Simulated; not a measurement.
# Ga3Cu: properties of a relaxed candidate, part 2 of 3

The task, for Ga3Cu: get its elastic tensor and repeat the electronic structure at other levels of theory.

DFT PBE, scalar-relativistic, plane waves, PAW. Earlier steps stand in the parts before.

**3. The same geometry with r2SCAN**

input.yaml reads:

```yaml
crystal:
  lattice:
    - [4.06490036, 0.0, 0.0]
    - [-2.03245018, 3.5203069756, 0.0]
    - [0.0, 0.0, 4.9178683539]
  atoms:
    - { symbol: Ga, position: [0.3333333333, 0.6666666667, 0.2033569605] }
    - { symbol: Ga, position: [0.6666666667, 0.3333333333, 0.7966430395] }
    - { symbol: Ga, position: [0.0, 0.0, 0.5] }
    - { symbol: Cu, position: [0.0, 0.0, 0.0] }
basis:
  ecutwfc: 500
kpoints:
  mp_grid: { grid: [12, 12, 10] }
  band_path:
    path:
      - [[0.0, 0.0, 0.0], [0.5, 0.0, 0.0], [0.33333333, 0.33333333, 0.0], [0.0, 0.0, 0.0], [0.0, 0.0, 0.5], [0.5, 0.0, 0.5], [0.33333333, 0.33333333, 0.5], [0.0, 0.0, 0.5]]
      - [[0.5, 0.0, 0.5], [0.5, 0.0, 0.0]]
      - [[0.33333333, 0.33333333, 0.5], [0.33333333, 0.33333333, 0.0]]
    npoints: 14
hamiltonian:
  xc: r2scan
scf:
  occupations: { method: gaussian, width: 0.1 }
  n_extra_bands: 10
output:
  forces: true
  stress: true
  eigenvalues: true
  populations: true
  dos: { projected: true, de: 0.02, nscf_kmesh: { grid: [15, 15, 12] } }
  bader: true
```

The run is started by

```console
dft run input.yaml --threads 1 --pin off --max-ram 2560MiB --backend cpu --events-out ev --progress --plain --runs-dir out
```

Standard output:

```text
Warning: RAYON_NUM_THREADS=1 ignored (pool sized by the plan → 1); use --threads N
scf.n_extra_bands = 10 over 29 filled bands (N_el = 58.0): the run solves 39 bands
Engine: dft, x86_64-unknown-linux-gnu
Pseudopotentials: kind: paw
Pseudopotential: Ga, paw, valence charge 13, recommended cutoff 500 eV (meta_gga), Ga.paw
Pseudopotential: Cu, paw, valence charge 19, recommended cutoff 500 eV (meta_gga), Cu.paw
Functional definition: r2SCAN
  parameter k0 = 0.174
  parameter k1 = 0.065
  parameter a1 = 4.9479
  exchange = r2scan_x(k0 = k0, k1 = k1, a1 = a1)
  correlation = r2scan_c
Crystal: 4 atoms, lattice volume = 70.373 Å³
Basis set: ecut = 500 eV, 1823 PW (Γ), exchange–correlation on 120×120×144 points (64 copies of the dense FFT grid, shifted against one another)
Bands: 39, of which v1, the nominal top of the filled ones, is band 29 counted from 1 (28 counted from 0)
Symmetry: 12 space group operations
Space group: P-3m1 (ITA 164), of the structure as read, at distance tolerance 4.1e-5 Å
k-points: 162 of 1440
Non-local potential: Ga, projectors of the file, l = 0: 2, l = 1: 2, l = 2: 3, l = 3: 1
Non-local potential: Cu, projectors of the file, l = 0: 3, l = 1: 2, l = 2: 3, l = 3: 1
PAW form: soft (Blöchl's): semilocal exchange-correlation on the pseudo side does not see the compensation charge
PAW frozen core: Ga, regenerated for the run's functional (the file was generated under x = pbe(κ = 0.804, μ = 0.2195149727645171), c = pbe(β = 0.06672455060314922))
PAW frozen core: Cu, regenerated for the run's functional (the file was generated under x = pbe(κ = 0.804, μ = 0.2195149727645171), c = pbe(β = 0.06672455060314922))
PAW one-centre angular grid: Ga, 590 points (default); XC on 160 Gauss nodes
PAW one-centre angular grid: Cu, 590 points (default); XC on 160 Gauss nodes
Initial density: superposition of atomic densities (neutral atoms: chi_scale 0, normalization atom), corrected by the library's trained network
Initial wavefunctions: pseudopotential atomic-orbital guess
Functional: x = r2scan, c = r2scan; τ floored in thin density (d = 2e-4 eV/Å³)
SCF iter   1: F=—  HF=-18002.079296 eV  |F-HF|=—  |Δ(HF+E_count)|=         —  Δρ=2.08e-2  dr2=1.76e-1  dr2_τ=3.41e-3  ethr=1.77e-3  ⟨swp⟩=5.2  Hψ=23416  notcnv=0  defer=57
preconditioner: auto → LDOS  [metal: Δε(μ)=0.024 eV  Ē_g=17.533 eV  σ=0.100 eV  W_gap=0.14  n_scr=22 (ndim 8)  ℏωp=31.3 eV  f_vac=0.019  D(μ)=1.27/eV (n_scr^D=8)  β→1.0]
SCF iter   2: F=—  HF=-18002.217704 eV  |F-HF|=—  |Δ(HF+E_count)|=   1.38e-1  Δρ=3.82e-2  dr2=5.92e-1  dr2_τ=2.82e-3  ethr=3.04e-4  ⟨swp⟩=2.7  Hψ=13567  notcnv=0  defer=598  recentre
SCF iter   3: F=—  HF=-18002.078729 eV  |F-HF|=—  |Δ(HF+E_count)|=   1.39e-1  Δρ=9.02e-3  dr2=3.92e-2  dr2_τ=2.28e-4  ethr=3.04e-4  ⟨swp⟩=2.1  Hψ=11692  notcnv=0  defer=598
SCF iter   4: F=—  HF=-18002.072887 eV  |F-HF|=—  |Δ(HF+E_count)|=   5.84e-3  Δρ=1.94e-3  dr2=2.04e-3  dr2_τ=1.41e-5  ethr=6.76e-5  ⟨swp⟩=2.0  Hψ=8365  notcnv=0  defer=596
SCF iter   5: F=—  HF=-18002.072675 eV  |F-HF|=—  |Δ(HF+E_count)|=   2.12e-4  Δρ=3.15e-4  dr2=3.69e-5  dr2_τ=2.58e-6  ethr=3.52e-6  ⟨swp⟩=2.8  Hψ=9923  notcnv=0  defer=596
SCF iter   6: F=—  HF=-18002.072709 eV  |F-HF|=—  |Δ(HF+E_count)|=   3.40e-5  Δρ=1.21e-4  dr2=6.59e-6  dr2_τ=4.92e-8  ethr=6.36e-8  ⟨swp⟩=2.1  Hψ=8587  notcnv=0  defer=596
SCF iter   7: F=—  HF=-18002.072711 eV  |F-HF|=—  |Δ(HF+E_count)|=   2.75e-6  Δρ=2.24e-5  dr2=3.25e-7  dr2_τ=2.57e-9  ethr=1.14e-8  ⟨swp⟩=2.0  Hψ=10220  notcnv=0  defer=596
SCF iter   8: F=-18002.072711 eV  HF=-18002.072711 eV  |F-HF|=5.47e-8  |Δ(HF+E_count)|=   1.89e-8  Δρ=9.16e-6  dr2=6.84e-8  dr2_τ=5.98e-10  ethr=1.72e-10  ⟨swp⟩=9.1  Hψ=31438  notcnv=0
SCF 1 converged in 8 iterations: F = -18002.072711 eV  dr2 = 6.84e-8
NSCF: frozen V_eff on 129 k-points
NSCF: frozen V_eff on 284 k-points
SCF converged after 8 iterations
Free energy (F): -18002.072711 eV
Harris-Foulkes:  -18002.072711 eV  (|F-HF|=5.47e-8)
Internal energy: -18002.066472 eV  (E = F + TS)
E sigma→0 (E₀):  -18002.069592 eV
Entropy (-TS):   -0.006239 eV (-1.560 meV/atom)
Fermi energy:    10.261503 eV
--- Per-component energies (eV) ---
  E_band       = -624.550422
  E_kinetic    = 642.243744
  E_local      = -10834.224717  (includes V_loc(G=0)·N_el)
  E_nonlocal   = 1668.057451
  E_hartree    = 4967.681188
  E_xc         = -270.492304
  E_vxc        = -303.513650  (∫ρ·V_xc dr)
  E_paw        = -7681.466410  (= ΣΔE_a)
  E_vpaw       = -1751.524819  (= ΣTr[D̂ρ^β])
  E_aug_tail   = 0.000017  (compensation charges beyond the density's cutoff)
  E_vtau       = 19.028697  (kinetic-family band-sum trace: ∫τ·v_τ [+ j·A + Jᵃ·Aᵃ] dr)
  E_ewald      = -6491.605124
  E_core_change = -2.260318  (= ΣΔE_core)
  E_smearing   = -0.006239  (= −TS)
  E_closure    = 0.000000  (closes the sum)
  Σ components = -18002.072711   (vs F -18002.072711, Δ=0.00e0)
--- Forces (eV/Å), atoms counted from 1 ---
  atom   1  Ga     0.00000000     0.00000000    -0.07094273
  atom   2  Ga    -0.00000000    -0.00000000     0.07094273
  atom   3  Ga     0.00000000    -0.00000000     0.00000000
  atom   4  Cu    -0.00000000     0.00000000     0.00000000
  max |Σ_I F_I| component: 9.25e-18 eV/Å
--- Stress (GPa, compression-positive) ---
       -3.581827       0.000000       0.000000
        0.000000      -3.581827       0.000000
       -0.000000       0.000000      -4.318587
  P = ⅓ Tr σ = -3.8274 GPa (-38.274 kbar)
--- Band table (eV; the first three rows and the last of 162) ---
  k-point 0: bands = ["-107.0872", "-62.9374", "-62.8803", "-62.8803", "-5.3426", "-5.3426", "-5.2180", "-5.1851", "-5.1851", "-5.0991", "-5.0845", "-5.0845", "-4.9866", "-4.9866", "-4.9577", "-4.9577", "-4.9544", "-4.8952", "-4.8952", "-0.9624", "4.5936", "5.1730", "6.1395", "6.1395", "6.5719", "6.5719", "7.9020", "11.1936", "11.1936", "13.1230", "13.1230", "13.3822", "13.9979", "17.5082", "17.5082", "17.6553", "19.3171", "19.3171", "19.5451"]
  k-point 1: bands = ["-107.0872", "-62.9374", "-62.8803", "-62.8803", "-5.3387", "-5.3387", "-5.2181", "-5.1896", "-5.1896", "-5.0939", "-5.0785", "-5.0785", "-5.0095", "-5.0095", "-4.9563", "-4.9514", "-4.9514", "-4.8837", "-4.8837", "-0.8972", "3.9723", "5.5285", "6.1372", "6.1372", "6.5644", "6.5644", "8.2593", "11.2727", "11.2727", "13.1458", "13.1458", "13.3691", "14.0606", "17.1681", "17.1681", "17.4246", "18.7905", "18.7905", "18.9391"]
  k-point 2: bands = ["-107.0872", "-62.9374", "-62.8803", "-62.8803", "-5.3276", "-5.3276", "-5.2184", "-5.1996", "-5.1996", "-5.0796", "-5.0674", "-5.0674", "-5.0445", "-5.0445", "-4.9621", "-4.9518", "-4.9518", "-4.8600", "-4.8600", "-0.7014", "3.0632", "5.7845", "6.1305", "6.1305", "6.5460", "6.5460", "9.1763", "11.5016", "11.5016", "13.1984", "13.1984", "13.3416", "14.2234", "16.4765", "16.4765", "16.8311", "17.9543", "17.9543", "18.1672"]
  k-point 161: bands = ["-107.0872", "-62.9374", "-62.8804", "-62.8804", "-5.2363", "-5.2363", "-5.1554", "-5.1325", "-5.1325", "-5.1239", "-5.0804", "-5.0535", "-5.0535", "-5.0310", "-5.0039", "-5.0039", "-4.9832", "-4.9584", "-4.9584", "3.8789", "3.9170", "3.9170", "5.0372", "5.7961", "5.7961", "6.4676", "6.9527", "6.9527", "7.8585", "7.8585", "16.8153", "16.8153", "17.7553", "17.7738", "18.3223", "18.3223", "19.6957", "20.0288", "20.7575"]
--- Löwdin populations: 4 sites ---
  site symbol       q [e]
     0     Ga     13.2088
     1     Ga     13.2088
     2     Ga     13.2302
     3     Cu     18.2084
  spilling = 0.002479 (of n_electrons = 58.000000)
--- Bader charges: 4 sites ---
  site symbol  charge [e]  shift [e]
     0     Ga      0.1539     0.0005
     1     Ga      0.1539     0.0005
     2     Ga      0.0328     0.0013
     3     Cu     -0.3407     0.0023
  estimated error of the sums over rays = 4.0e-4 e
```

Wall time 77 s (1 thread of Intel Xeon 6975P-C (Granite Rapids), shared host); peak memory 0.95 GiB.

Site by site:

| atom | Löwdin electrons | Bader charge (e) | Bader volume (Å³) |
| --- | --- | --- | --- |
| Ga1 | 13.21 | +0.15 | 18.6 |
| Ga2 | 13.21 | +0.15 | 18.6 |
| Ga3 | 13.23 | +0.03 | 18.5 |
| Cu4 | 18.21 | -0.34 | 14.7 |

bands.tsv at the labelled points (eV, zero at the Fermi level; the bands nearest the Fermi level):

```tsv
point	band 26	band 27	band 28	band 29	band 30	band 31	band 32	band 33
Γ	-3.69	-2.36	0.93	0.93	2.86	2.86	3.12	3.74
M	-3.57	-2.10	-1.85	-1.09	-0.92	0.01	3.61	5.34
K	-3.58	-3.58	-1.56	0.24	0.24	0.97	1.61	1.61
Γ	-3.69	-2.36	0.93	0.93	2.86	2.86	3.12	3.74
A	-3.75	2.00	2.38	2.38	2.60	2.60	2.78	4.42
L	-3.61	-3.53	-2.96	-0.14	0.74	1.46	2.13	6.76
H	-3.79	-3.31	-3.31	-2.40	-2.40	6.55	6.55	7.49
A	-3.75	2.00	2.38	2.38	2.60	2.60	2.78	4.42
L	-3.61	-3.53	-2.96	-0.14	0.74	1.46	2.13	6.76
M	-3.57	-2.10	-1.85	-1.09	-0.92	0.01	3.61	5.34
H	-3.79	-3.31	-3.31	-2.40	-2.40	6.55	6.55	7.49
K	-3.58	-3.58	-1.56	0.24	0.24	0.97	1.61	1.61
```

States per cell in windows of 1 eV, from dos.tsv and pdos.tsv (zero at the Fermi level):

```
from  to  total  Ga 4s  Ga 4p  Cu 3d
  -8  -7   0.99   0.53   0.36   0.04
  -7  -6   1.18   0.62   0.38   0.14
  -6  -5   1.55   0.54   0.42   0.55
  -5  -4   4.71   0.17   0.75   3.72
  -4  -3   5.05   0.15   0.56   4.24
  -3  -2   1.64   0.23   0.78   0.56
  -2  -1   1.68   0.23   1.13   0.25
  -1   0   1.34   0.21   0.95   0.12
   0   1   1.45   0.29   0.96   0.09
   1   2   1.27   0.28   0.82   0.06
   2   3   1.33   0.27   0.89   0.05
   3   4   1.39   0.27   0.89   0.04
   4   5   1.62   0.29   0.91   0.02
   5   6   1.82   0.24   1.02   0.02
```

Below -8 eV lie 40 or so more states.

**4. Changed: ecutwfc 450 eV, dispersion d4**

input.yaml reads:

```yaml
crystal:
  lattice:
    - [4.06490036, 0.0, 0.0]
    - [-2.03245018, 3.5203069756, 0.0]
    - [0.0, 0.0, 4.9178683539]
  atoms:
    - { symbol: Ga, position: [0.3333333333, 0.6666666667, 0.2033569605] }
    - { symbol: Ga, position: [0.6666666667, 0.3333333333, 0.7966430395] }
    - { symbol: Ga, position: [0.0, 0.0, 0.5] }
    - { symbol: Cu, position: [0.0, 0.0, 0.0] }
basis:
  ecutwfc: "450 eV"
kpoints:
  mp_grid: { grid: [12, 12, 10] }
hamiltonian:
  xc: r2scan
  dispersion: d4
scf:
  occupations: { method: gaussian, width: 0.1 }
output:
  forces: true
  eigenvalues: true
  stress: true
```

The run is started by

```console
dft run input.yaml --threads 1 --pin off --max-ram 2560MiB --backend cpu --events-out ev --progress --plain --runs-dir out
```

Standard output, shortened:

```text
Warning: basis.ecutwfc = 450 eV is below the records' recommended 500 eV, and the density's cutoff is lower with it unless basis.ecutrho_ratio is high enough to keep the records' density cutoff: compare with a run at a higher cutoff
Warning: RAYON_NUM_THREADS=1 ignored (pool sized by the plan → 1); use --threads N
[...]
[... 4 set-up lines as earlier in the session ...]
[...]
E sigma→0 (E₀):  -18002.704027 eV
Entropy (-TS):   -0.006241 eV (-1.560 meV/atom)
Fermi energy:    10.262658 eV
[...]
--- Forces (eV/Å), atoms counted from 1 ---
  atom   1  Ga    -0.00000000     0.00000000    -0.07078340
  atom   2  Ga    -0.00000000    -0.00000000     0.07078340
  atom   3  Ga     0.00000000     0.00000000     0.00000000
  atom   4  Cu     0.00000000    -0.00000000     0.00000000
[...]
--- Stress (GPa, compression-positive) ---
       -4.870238       0.000000      -0.000000
       -0.000000      -4.870238       0.000000
        0.000000       0.000000      -5.617349
  P = ⅓ Tr σ = -5.1193 GPa (-51.193 kbar)
--- Band table (eV; the first three rows and the last of 162) ---
[...]
```

It took 19 s on 1 thread of Intel Xeon 6975P-C (Granite Rapids), shared host; peak memory 0.74 GiB.

| run | ending | energy change | pressure (GPa) | gap (eV) | force (eV/Å) | cycles | time |
| --- | --- | --- | --- | --- | --- | --- | --- |
| step 3 | converged | 0 | -3.8 | 0.00 | 0.07 | 8 | 77 s |
| variant | converged | -158.6 meV/atom (offset of the dispersion model) | -5.1 | 0.00 | 0.07 | 8 | 19 s |

Changing the cutoff and dispersion term moves the energy by -158.6 meV/atom, and the pressure goes from -3.8 to -5.1 GPa. The log warns that the cutoff is under what these potentials recommend, so the shift holds truncation error.

[end of part 2 of 3]
